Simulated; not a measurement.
# LiMo3: what a guessed cell relaxes into

Where does this trial cell of LiMo3 go when cell and atoms are let free?

Program: an electronic-structure code. Level of theory: DFT PBE, scalar-relativistic, plane waves, PAW. These are calculated values, not measurements.

1 further run of the same task is left out (it didn't finish).

### 1 The system as given

Symmetry: P6/mmm, No. 191, hexagonal system. The conventional cell has a = 6.473 Å, b = 6.473 Å, c = 3.322 Å, α = 90.00°, β = 90.00°, γ = 120.00°. Around Li (site symmetry 6/mmm) lie 2 Li at 3.32 Å and 12 Mo at 3.64 Å. Around Mo (site symmetry mmm) lie 6 Mo at 3.24 to 3.32 Å and 4 Li at 3.64 Å.

Coordinates:

```cif
data_structure
_symmetry_space_group_name_H-M 'P6/mmm'
_symmetry_Int_Tables_number 191
_cell_length_a 6.4726
_cell_length_b 6.4726
_cell_length_c 3.3218
_cell_angle_alpha 90.000
_cell_angle_beta 90.000
_cell_angle_gamma 120.000
_cell_volume 120.52
loop_
_atom_site_label
_atom_site_type_symbol
_atom_site_symmetry_multiplicity
_atom_site_Wyckoff_symbol
_atom_site_fract_x
_atom_site_fract_y
_atom_site_fract_z
_atom_site_occupancy
Li1 Li 1 b 0.00000 0.00000 0.50000 1
Mo1 Mo 3 f 0.50000 0.00000 0.00000 1
```

The cell is invented: 6-connected net of one element, guests in its cages (P6/mmm, No. 191). Lengths come from tabulated atomic sizes and are only a guess.

### 2 Probe: one point on a coarse mesh

input.yaml

```yaml
crystal:
  lattice:
    - [6.47256705, 0.0, 0.0]
    - [-3.23628352, 5.60540749, 0.0]
    - [0.0, 0.0, 3.32183295]
  atoms:
    - { symbol: Li, position: [0.0, 0.0, 0.5] }
    - { symbol: Mo, position: [0.5, 0.0, 0.0] }
    - { symbol: Mo, position: [0.5, 0.5, 0.0] }
    - { symbol: Mo, position: [0.0, 0.5, 0.0] }
basis:
  ecutwfc: 420
kpoints:
  mp_grid: { grid: [3, 3, 6] }
hamiltonian:
  xc: pbe
scf:
  occupations: { method: gaussian, width: 0.1 }
  lower_state_search: "off"
output:
  forces: true
  stress: true
  eigenvalues: true
```

Started as:

```
$ dft run input.yaml --threads 1 --pin off --max-ram 2048MiB --backend cpu --events-out ev --progress --plain --runs-dir out
```

Log (excerpt; [...] marks lines left out):

```text
[...]
SCF converged after 7 iterations
Free energy (F): -15062.213333 eV
[...]
E sigma→0 (E₀):  -15062.195625 eV
Entropy (-TS):   -0.035416 eV (-8.854 meV/atom)
Fermi energy:    6.499150 eV
[...]
--- Forces (eV/Å), atoms counted from 1 ---
  atom   1  Li     0.00000000     0.00000000     0.00000000
  atom   2  Mo     0.00000000     0.00000000     0.00000000
  atom   3  Mo     0.00000000     0.00000000     0.00000000
  atom   4  Mo     0.00000000     0.00000000     0.00000000
[...]
--- Stress (GPa, compression-positive) ---
      -24.983807      -0.000000       0.000000
       -0.000000     -24.983807      -0.000000
        0.000000      -0.000000     -26.858548
  P = ⅓ Tr σ = -25.6087 GPa (-256.087 kbar)
--- Band table (eV; the first three rows and the last of 12) ---
  k-point 0: bands = ["-54.7345", "-54.7154", "-54.7154", "-39.6150", "-28.8685", "-28.7447", "-28.7447", "-28.6816", "-28.6606", "-28.6606", "-28.6258", "-28.6258", "-28.6179", "2.3151", "4.3597", "4.6999", "4.6999", "4.8845", "5.2431", "5.2431", "6.4420", "6.9327", "6.9327", "7.1840", [...]
[...]
```

Run time: 2.2 s. Hardware: 1 thread of Arm Neoverse V1, shared host; peak memory 0.35 GiB.

From the probe: pressure -25.6 GPa, largest force 0.00 eV/Å, gap on this mesh none (metal). A guess like this is first relaxed loosely on the coarse mesh.

(Continued in part 2 of 3.)
